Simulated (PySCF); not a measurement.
# C3H7NSi: core binding energies at several levels of theory, part 2 of 3

PySCF 2.14.0. Atoms count from 0.

### 6 Core holes by ΔSCF: PBE, X2C

What the job is given:

```
{"job": {"kind": "xps", "xc": "PBE"}, "charge": 0, "multiplicity": 1}
C      1.661094    -0.157306    -0.084150
Si    -0.129467     0.185602    -0.500122
C     -1.320547    -0.944449     0.393857
C     -0.503607     1.939203     0.033115
N     -0.723476     3.022349     0.385621
H      1.931347    -1.186050    -0.369182
H      1.837670    -0.038054     0.995616
H      2.328945     0.534016    -0.619779
H     -0.358400     0.159419    -1.974126
H     -2.364892    -0.678266     0.173333
H     -1.169976    -0.882092     1.482445
H     -1.157126    -1.988291     0.082893
```

With the program's defaults for keys left out, this is: delta-SCF UKS PBE, pcX-2 on the ionised atom, pcseg-1 elsewhere, spin-free X2C.

What it wrote:

```text
ground state, core basis on atom 0 (C), 140 functions
  cycle   1  E = -462.91539939  |g| = 6.05e-01
  cycle   2  E = -462.70761644  |g| = 1.08e+00
  cycle   3  E = -462.96770157  |g| = 4.38e-01
  cycle   4  E = -463.01066960  |g| = 5.70e-02
  cycle   5  E = -463.01143875  |g| = 1.83e-02
  cycle   6  E = -463.01154112  |g| = 2.44e-03
  cycle   7  E = -463.01154386  |g| = 7.87e-04
  cycle   8  E = -463.01154303  |g| = 2.98e-04
  E(ground) = -463.01161653 Eh
hole in C 1s of atom 0
  cycle   1  E = -451.79690520  |g| = 1.52e+00
  cycle   2  E = -450.93412101  |g| = 1.95e+00
  cycle   3  E = -452.25687212  |g| = 4.75e-01
  cycle   4  E = -452.11929211  |g| = 7.00e-01
  cycle   5  E = -452.35411152  |g| = 9.13e-02
  cycle   6  E = -452.35763920  |g| = 3.29e-02
  cycle   7  E = -452.35820856  |g| = 7.11e-03
  cycle   8  E = -452.35823317  |g| = 2.49e-03
  cycle   9  E = -452.35823607  |g| = 3.70e-04
  E(ion) = -452.35820396 Eh   <S^2> = 0.7603   hole on atom = 1.000   binding energy = 289.894 eV
ground state, core basis on atom 1 (Si), 151 functions
  cycle   1  E = -463.08153907  |g| = 2.68e-01
  cycle   2  E = -463.08112576  |g| = 6.29e-02
  cycle   3  E = -463.07645649  |g| = 1.54e-01
  cycle   4  E = -463.08159105  |g| = 3.32e-02
  cycle   5  E = -463.08180373  |g| = 3.80e-03
  cycle   6  E = -463.08180825  |g| = 8.69e-04
  cycle   7  E = -463.08180903  |g| = 1.49e-04
  E(ground) = -463.08179951 Eh
hole in Si 1s of atom 1
  cycle   1  E = -394.23443286  |g| = 4.42e+00
  cycle   2  E = -393.36137791  |g| = 2.72e+00
  cycle   3  E = -393.26221094  |g| = 1.94e+00
  cycle   4  E = -394.89827789  |g| = 9.53e-01
  cycle   5  E = -395.22856428  |g| = 4.24e-01
  cycle   6  E = -395.31766820  |g| = 6.06e-02
  cycle   7  E = -395.31938338  |g| = 1.92e-02
  cycle   8  E = -395.31958448  |g| = 4.45e-03
  cycle   9  E = -395.31959322  |g| = 1.44e-03
  cycle  10  E = -395.31959430  |g| = 5.73e-04
  cycle  11  E = -395.31959436  |g| = 1.81e-04
  E(ion) = -395.31965012 Eh   <S^2> = 0.7514   hole on atom = 1.000   binding energy = 1843.902 eV
hole in Si 2p of atom 1
  cycle   1  E = -458.82053859  |g| = 1.24e+00
  cycle   2  E = -458.09602174  |g| = 1.62e+00
  cycle   3  E = -458.62359919  |g| = 1.06e+00
  cycle   4  E = -459.11106683  |g| = 2.98e-01
  cycle   5  E = -459.14431602  |g| = 1.08e-01
  cycle   6  E = -459.15046072  |g| = 2.73e-02
  cycle   7  E = -459.15084116  |g| = 8.32e-03
  cycle   8  E = -459.15087495  |g| = 1.45e-03
  cycle   9  E = -459.15087540  |g| = 7.05e-04
  cycle  10  E = -459.15087550  |g| = 1.17e-04
  E(ion) = -459.15090096 Eh   <S^2> = 0.7515   hole on atom = 1.002   binding energy = 106.965 eV
  2p3/2 = 106.704 eV   2p1/2 = 107.330 eV
ground state, core basis on atom 3 (C), 140 functions
  cycle   1  E = -463.01630597  |g| = 7.74e-02
  cycle   2  E = -463.01469187  |g| = 9.00e-02
  cycle   3  E = -463.01452954  |g| = 9.52e-02
  cycle   4  E = -463.01650702  |g| = 1.09e-02
  cycle   5  E = -463.01654120  |g| = 1.75e-03
  cycle   6  E = -463.01654408  |g| = 3.79e-04
  E(ground) = -463.01642317 Eh
hole in C 1s of atom 3
  cycle   1  E = -451.79217535  |g| = 1.52e+00
  cycle   2  E = -447.20227829  |g| = 2.85e+00
  cycle   3  E = -451.34765278  |g| = 1.26e+00
  cycle   4  E = -451.94592465  |g| = 9.72e-01
  cycle   5  E = -452.29873828  |g| = 2.86e-01
  cycle   6  E = -452.32696217  |g| = 1.25e-01
  cycle   7  E = -452.33563807  |g| = 1.82e-02
  cycle   8  E = -452.33583932  |g| = 7.49e-03
  cycle   9  E = -452.33588394  |g| = 2.20e-03
  cycle  10  E = -452.33588967  |g| = 8.79e-04
  cycle  11  E = -452.33589147  |g| = 6.48e-04
  cycle  12  E = -452.33589157  |g| = 2.54e-04
  E(ion) = -452.33569316 Eh   <S^2> = 0.7772   hole on atom = 1.000   binding energy = 290.637 eV
ground state, core basis on atom 4 (N), 140 functions
  cycle   1  E = -463.02462528  |g| = 9.74e-02
  cycle   2  E = -463.02013909  |g| = 1.49e-01
  cycle   3  E = -463.02287973  |g| = 9.85e-02
  cycle   4  E = -463.02499609  |g| = 2.31e-03
  cycle   5  E = -463.02499626  |g| = 9.01e-04
  cycle   6  E = -463.02499752  |g| = 2.53e-04
  E(ground) = -463.02472342 Eh
hole in N 1s of atom 4
  cycle   1  E = -447.47629573  |g| = 1.86e+00
  cycle   2  E = -443.47475810  |g| = 2.96e+00
  cycle   3  E = -447.64043897  |g| = 8.94e-01
  cycle   4  E = -447.87884193  |g| = 8.47e-01
  cycle   5  E = -448.11639998  |g| = 3.70e-01
  cycle   6  E = -448.17026942  |g| = 8.24e-02
  cycle   7  E = -448.17394846  |g| = 1.85e-02
  cycle   8  E = -448.17411999  |g| = 8.18e-03
  cycle   9  E = -448.17416818  |g| = 1.26e-03
  cycle  10  E = -448.17416945  |g| = 5.07e-04
  cycle  11  E = -448.17417052  |g| = 3.31e-04
  E(ion) = -448.17386292 Eh   <S^2> = 0.7748   hole on atom = 1.000   binding energy = 404.112 eV
```

Wall time 26 s (1 thread of Arm Neoverse N1, shared host); peak memory 0.55 GiB.

The holes in one table. −ε is the ground-state orbital energy:

```csv
hole,stands for,environment,ΔSCF (eV; 2p as the shell's mean),−ε (eV),⟨S²⟩
C1s on C0,"C0, C2",methyl carbon bonded to Si,289.89,269.3,0.760
Si1s on Si1,Si1,"silicon bonded to 3 C, H",1843.90,1784.1,0.751
Si2p on Si1,Si1,"silicon bonded to 3 C, H",106.91,94.7,0.752
C1s on C3,C3,nitrile carbon,290.64,269.5,0.777
N1s on N4,N4,nitrile nitrogen,404.11,380.7,0.775
```

Each hole run stands for the others of its class of like atoms.

With the spin-orbit splitting: Si1 2p3/2 106.70, 2p1/2 107.33 eV. The table gives each 2p level as the mean over the whole 2p shell (two parts 2p3/2, one part 2p1/2), which differs a little from the single hole in the log.

### 7 X-ray photoelectron lines: HF, X2C

Same as in step 6 but for these lines:

```diff
@@ -1,2 +1,2 @@
-{"job": {"kind": "xps", "xc": "PBE"}, "charge": 0, "multiplicity": 1}
+{"job": {"kind": "xps", "xc": "HF"}, "charge": 0, "multiplicity": 1}
 C      1.661094    -0.157306    -0.084150
```

Level: delta-SCF UKS HF, pcX-2 on the ionised atom, pcseg-1 elsewhere, spin-free X2C.

What it wrote:

```text
ground state, core basis on atom 0 (C), 140 functions
  cycle   1  E = -461.58544420  |g| = 4.68e-01
  cycle   2  E = -461.63577537  |g| = 3.68e-01
  cycle   3  E = -461.66449053  |g| = 7.35e-02
  cycle   4  E = -461.66665587  |g| = 1.36e-02
  cycle   5  E = -461.66672983  |g| = 4.10e-03
  cycle   6  E = -461.66673726  |g| = 1.44e-03
  cycle   7  E = -461.66673792  |g| = 3.54e-04
  E(ground) = -461.66673792 Eh
hole in C 1s of atom 0
  cycle   1  E = -450.43075979  |g| = 1.49e+00
  cycle   2  E = -450.79779094  |g| = 7.51e-01
  cycle   3  E = -450.98252801  |g| = 9.80e-02
  cycle   4  E = -450.98646107  |g| = 2.74e-02
  cycle   5  E = -450.98695173  |g| = 1.71e-02
  cycle   6  E = -450.98736380  |g| = 8.57e-03
  cycle   7  E = -450.98754092  |g| = 2.74e-03
  cycle   8  E = -450.98755539  |g| = 9.67e-04
  cycle   9  E = -450.98755701  |g| = 3.45e-04
  E(ion) = -450.98755701 Eh   <S^2> = 0.7833   hole on atom = 1.000   binding energy = 290.595 eV
ground state, core basis on atom 1 (Si), 151 functions
  cycle   1  E = -461.73779493  |g| = 7.32e-02
  cycle   2  E = -461.73801006  |g| = 8.21e-03
  cycle   3  E = -461.73802147  |g| = 4.34e-03
  cycle   4  E = -461.73802551  |g| = 1.43e-03
  cycle   5  E = -461.73802611  |g| = 4.12e-04
  E(ground) = -461.73802611 Eh
hole in Si 1s of atom 1
  cycle   1  E = -392.76633778  |g| = 4.32e+00
  cycle   2  E = -393.68909926  |g| = 1.03e+00
  cycle   3  E = -393.80187663  |g| = 1.79e-01
  cycle   4  E = -393.81063382  |g| = 1.05e-01
  cycle   5  E = -393.81547301  |g| = 1.14e-02
  cycle   6  E = -393.81556092  |g| = 3.69e-03
  cycle   7  E = -393.81558360  |g| = 1.75e-03
  cycle   8  E = -393.81559167  |g| = 1.03e-03
  cycle   9  E = -393.81559548  |g| = 7.32e-04
  cycle  10  E = -393.81559775  |g| = 6.54e-04
  cycle  11  E = -393.81559952  |g| = 6.37e-04
  cycle  12  E = -393.81560266  |g| = 6.13e-04
  cycle  13  E = -393.81561867  |g| = 4.85e-04
  E(ion) = -393.81561867 Eh   <S^2> = 0.7561   hole on atom = 1.000   binding energy = 1848.263 eV
hole in Si 2p of atom 1
  cycle   1  E = -457.47774228  |g| = 1.21e+00
  cycle   2  E = -457.74515827  |g| = 4.41e-01
  cycle   3  E = -457.79120474  |g| = 1.17e-01
  cycle   4  E = -457.79653972  |g| = 4.04e-02
  cycle   5  E = -457.79738636  |g| = 8.06e-03
  cycle   6  E = -457.79746672  |g| = 3.94e-03
  cycle   7  E = -457.79750255  |g| = 2.28e-03
  cycle   8  E = -457.79752075  |g| = 1.79e-03
  cycle   9  E = -457.79753314  |g| = 1.68e-03
  cycle  10  E = -457.79754734  |g| = 1.63e-03
  cycle  11  E = -457.79758403  |g| = 1.54e-03
  cycle  12  E = -457.79768634  |g| = 1.20e-03
  cycle  13  E = -457.79776860  |g| = 7.01e-04
  cycle  14  E = -457.79776922  |g| = 5.47e-04
  cycle  15  E = -457.79777648  |g| = 1.31e-04
  E(ion) = -457.79777648 Eh   <S^2> = 0.8036   hole on atom = 1.002   binding energy = 107.220 eV
  2p3/2 = 107.000 eV   2p1/2 = 107.594 eV
ground state, core basis on atom 3 (C), 140 functions
  cycle   1  E = -461.67292403  |g| = 3.12e-02
  cycle   2  E = -461.67304678  |g| = 8.56e-03
  cycle   3  E = -461.67305515  |g| = 6.60e-03
  cycle   4  E = -461.67306480  |g| = 6.25e-04
  cycle   5  E = -461.67306498  |g| = 1.70e-04
  E(ground) = -461.67306498 Eh
hole in C 1s of atom 3
  cycle   1  E = -450.41938316  |g| = 1.48e+00
  cycle   2  E = -450.62108773  |g| = 9.76e-01
  cycle   3  E = -450.91427894  |g| = 3.09e-01
  cycle   4  E = -450.95099594  |g| = 5.51e-02
  cycle   5  E = -450.95348749  |g| = 2.86e-02
  cycle   6  E = -450.95574092  |g| = 2.78e-02
  cycle   7  E = -450.95780112  |g| = 2.76e-02
  cycle   8  E = -450.96162302  |g| = 2.66e-02
  cycle   9  E = -450.92633660  |g| = 1.44e-01
  cycle  10  E = -450.97114774  |g| = 6.14e-03
  cycle  11  E = -450.97134677  |g| = 1.21e-03
  cycle  12  E = -450.97134552  |g| = 1.08e-03
  cycle  13  E = -450.97135028  |g| = 6.74e-04
  cycle  14  E = -450.97135222  |g| = 1.20e-04
  E(ion) = -450.97135222 Eh   <S^2> = 1.3351   hole on atom = 1.000   binding energy = 291.208 eV
ground state, core basis on atom 4 (N), 140 functions
  cycle   1  E = -461.68032211  |g| = 2.99e-02
  cycle   2  E = -461.68037209  |g| = 1.44e-02
  cycle   3  E = -461.68040656  |g| = 6.57e-03
  cycle   4  E = -461.68041544  |g| = 2.46e-04
  E(ground) = -461.68041544 Eh
hole in N 1s of atom 4
  cycle   1  E = -446.09551325  |g| = 1.82e+00
  cycle   2  E = -446.35453839  |g| = 1.23e+00
  cycle   3  E = -446.77540232  |g| = 2.22e-01
  cycle   4  E = -446.79436615  |g| = 5.54e-02
  cycle   5  E = -446.79653972  |g| = 2.72e-02
  cycle   6  E = -446.79868275  |g| = 2.19e-02
  cycle   7  E = -446.80107915  |g| = 1.67e-02
  cycle   8  E = -446.80303748  |g| = 9.49e-03
  cycle   9  E = -446.80315145  |g| = 1.50e-03
  cycle  10  E = -446.80315670  |g| = 4.38e-04
  E(ion) = -446.80315670 Eh   <S^2> = 1.0015   hole on atom = 1.000   binding energy = 404.831 eV
```

Wall time 29 s (1 thread of Arm Neoverse N1, shared host); peak memory 0.55 GiB.

Binding energies by hole, beside the orbital energy of the ground state; the difference holds orbital relaxation and, for a density functional, its self-interaction error:

```csv
hole,stands for,environment,ΔSCF (eV; 2p as the shell's mean),−ε (eV),⟨S²⟩
C1s on C0,"C0, C2",methyl carbon bonded to Si,290.60,305.7,0.783
Si1s on Si1,Si1,"silicon bonded to 3 C, H",1848.26,1876.8,0.756
Si2p on Si1,Si1,"silicon bonded to 3 C, H",107.20,115.9,0.804
C1s on C3,C3,nitrile carbon,291.21 (doubtful),306.2,1.335
N1s on N4,N4,nitrile nitrogen,404.83 (doubtful),424.1,1.002
```

Each hole run stands for the others of its class of like atoms.

Doubtful: the ion did not converge, its hole moved, or its ⟨S²⟩ is well above 0.75.

With the spin-orbit splitting: Si1 2p3/2 107.00, 2p1/2 107.59 eV. The table gives each 2p level as the mean over the whole 2p shell (two parts 2p3/2, one part 2p1/2), which differs a little from the single hole in the log.

### 8 X-ray photoelectron lines: SCAN, X2C

Same as in step 7 but for these lines:

```diff
@@ -1,2 +1,2 @@
-{"job": {"kind": "xps", "xc": "HF"}, "charge": 0, "multiplicity": 1}
+{"job": {"kind": "xps", "basis": "pcX-1"}, "charge": 0, "multiplicity": 1}
 C      1.661094    -0.157306    -0.084150
```

With the program's defaults for keys left out, this is: delta-SCF UKS SCAN, pcX-1 on the ionised atom, pcseg-1 elsewhere, spin-free X2C.

What it wrote:

```text
ground state, core basis on atom 0 (C), 119 functions
  cycle   1  E = -463.18907271  |g| = 5.69e-01
  cycle   2  E = -463.04775618  |g| = 9.30e-01
  cycle   3  E = -463.23740331  |g| = 3.91e-01
  cycle   4  E = -463.27368094  |g| = 3.81e-02
  cycle   5  E = -463.27401856  |g| = 1.55e-02
  cycle   6  E = -463.27409313  |g| = 2.56e-03
  cycle   7  E = -463.27409369  |g| = 1.23e-03
  cycle   8  E = -463.27409421  |g| = 3.37e-04
  E(ground) = -463.31306333 Eh
hole in C 1s of atom 0
  cycle   1  E = -452.02713097  |g| = 1.50e+00
  cycle   2  E = -451.48589087  |g| = 1.70e+00
  cycle   3  E = -452.51360705  |g| = 4.20e-01
  cycle   4  E = -452.43889546  |g| = 5.54e-01
  cycle   5  E = -452.58887890  |g| = 6.70e-02
  cycle   6  E = -452.59081717  |g| = 2.36e-02
  cycle   7  E = -452.59112181  |g| = 4.57e-03
  cycle   8  E = -452.59113285  |g| = 2.26e-03
  cycle   9  E = -452.59113902  |g| = 7.81e-04
  cycle  10  E = -452.59113787  |g| = 2.73e-04
  E(ion) = -452.62862833 Eh   <S^2> = 0.7666   hole on atom = 1.000   binding energy = 290.738 eV
ground state, core basis on atom 1 (Si), 131 functions
  cycle   1  E = -463.37160189  |g| = 1.83e-01
  cycle   2  E = -463.37133939  |g| = 5.45e-02
  cycle   3  E = -463.37088473  |g| = 6.55e-02
  cycle   4  E = -463.37178694  |g| = 3.13e-02
  cycle   5  E = -463.37200374  |g| = 6.23e-03
  cycle   6  E = -463.37201256  |g| = 3.32e-04
  E(ground) = -463.36877010 Eh
hole in Si 1s of atom 1
  cycle   1  E = -394.41808284  |g| = 4.35e+00
  cycle   2  E = -394.25967192  |g| = 2.25e+00
  cycle   3  E = -394.24589509  |g| = 1.51e+00
  cycle   4  E = -395.20456063  |g| = 7.54e-01
  cycle   5  E = -395.44669128  |g| = 2.25e-01
  cycle   6  E = -395.47292668  |g| = 3.53e-02
  cycle   7  E = -395.47357636  |g| = 1.04e-02
  cycle   8  E = -395.47363443  |g| = 3.51e-03
  cycle   9  E = -395.47364095  |g| = 1.20e-03
  cycle  10  E = -395.47364203  |g| = 3.69e-04
  E(ion) = -395.47929026 Eh   <S^2> = 0.7522   hole on atom = 1.000   binding energy = 1847.367 eV
hole in Si 2p of atom 1
  cycle   1  E = -459.07359153  |g| = 1.23e+00
  cycle   2  E = -458.72022516  |g| = 1.29e+00
  cycle   3  E = -459.02269900  |g| = 8.77e-01
  cycle   4  E = -459.37538854  |g| = 2.08e-01
  cycle   5  E = -459.39291754  |g| = 6.83e-02
  cycle   6  E = -459.39545861  |g| = 1.43e-02
  cycle   7  E = -459.39556348  |g| = 4.19e-03
  cycle   8  E = -459.39557441  |g| = 5.93e-04
  cycle   9  E = -459.39557438  |g| = 2.60e-04
  E(ion) = -459.40386769 Eh   <S^2> = 0.7515   hole on atom = 1.002   binding energy = 107.890 eV
  2p3/2 = 107.642 eV   2p1/2 = 108.264 eV
ground state, core basis on atom 3 (C), 119 functions
  cycle   1  E = -463.27229949  |g| = 5.13e-02
  cycle   2  E = -463.27108156  |g| = 8.96e-02
  cycle   3  E = -463.27254641  |g| = 3.84e-02
  cycle   4  E = -463.27291058  |g| = 3.88e-03
  cycle   5  E = -463.27291227  |g| = 1.35e-03
  cycle   6  E = -463.27291557  |g| = 2.59e-04
  E(ground) = -463.31356764 Eh
hole in C 1s of atom 3
  cycle   1  E = -452.01433769  |g| = 1.50e+00
  cycle   2  E = -449.03922710  |g| = 2.54e+00
  cycle   3  E = -452.06093893  |g| = 8.91e-01
  cycle   4  E = -452.18248303  |g| = 9.47e-01
  cycle   5  E = -452.54043887  |g| = 1.95e-01
  cycle   6  E = -452.55580193  |g| = 7.91e-02
  cycle   7  E = -452.55927598  |g| = 1.36e-02
  cycle   8  E = -452.55951235  |g| = 7.38e-03
  cycle   9  E = -452.55962207  |g| = 4.76e-03
  cycle  10  E = -452.55972218  |g| = 1.99e-03
  cycle  11  E = -452.55973499  |g| = 6.90e-04
  cycle  12  E = -452.55973707  |g| = 2.41e-04
  E(ion) = -452.59809730 Eh   <S^2> = 0.8210   hole on atom = 1.000   binding energy = 291.583 eV
ground state, core basis on atom 4 (N), 119 functions
  cycle   1  E = -463.27513949  |g| = 8.37e-02
  cycle   2  E = -463.26276374  |g| = 2.49e-01
  cycle   3  E = -463.27651096  |g| = 1.38e-02
  cycle   4  E = -463.27655752  |g| = 4.19e-03
  cycle   5  E = -463.27656126  |g| = 9.69e-04
  cycle   6  E = -463.27656181  |g| = 2.43e-04
  E(ground) = -463.31365747 Eh
hole in N 1s of atom 4
  cycle   1  E = -447.69401130  |g| = 1.84e+00
  cycle   2  E = -444.57310519  |g| = 2.70e+00
  cycle   3  E = -447.99386232  |g| = 7.68e-01
  cycle   4  E = -448.21675935  |g| = 6.30e-01
  cycle   5  E = -448.35167563  |g| = 3.06e-01
  cycle   6  E = -448.38865571  |g| = 5.49e-02
  cycle   7  E = -448.39050120  |g| = 1.57e-02
  cycle   8  E = -448.39078044  |g| = 8.85e-03
  cycle   9  E = -448.39090150  |g| = 4.90e-03
  cycle  10  E = -448.39095286  |g| = 1.51e-03
  cycle  11  E = -448.39095680  |g| = 5.77e-04
  cycle  12  E = -448.39095675  |g| = 2.75e-04
  E(ion) = -448.42796052 Eh   <S^2> = 0.8183   hole on atom = 1.000   binding energy = 405.060 eV
```

It took 36 s on 1 thread of Arm Neoverse N1, shared host; peak memory 0.55 GiB.

Binding energies by hole, beside the orbital energy of the ground state; the difference holds orbital relaxation and, for a density functional, its self-interaction error:

```csv
hole,stands for,environment,ΔSCF (eV; 2p as the shell's mean),−ε (eV),⟨S²⟩
C1s on C0,"C0, C2",methyl carbon bonded to Si,290.74,273.7,0.767
Si1s on Si1,Si1,"silicon bonded to 3 C, H",1847.37,1794.1,0.752
Si2p on Si1,Si1,"silicon bonded to 3 C, H",107.85,97.0,0.752
C1s on C3,C3,nitrile carbon,291.58,274.0,0.821
N1s on N4,N4,nitrile nitrogen,405.06,385.8,0.818
```

Each hole run stands for the others of its class of like atoms.

With the spin-orbit splitting: Si1 2p3/2 107.64, 2p1/2 108.26 eV. The table gives each 2p level as the mean over the whole 2p shell (two parts 2p3/2, one part 2p1/2), which differs a little from the single hole in the log.

(Continued in part 3 of 3.)
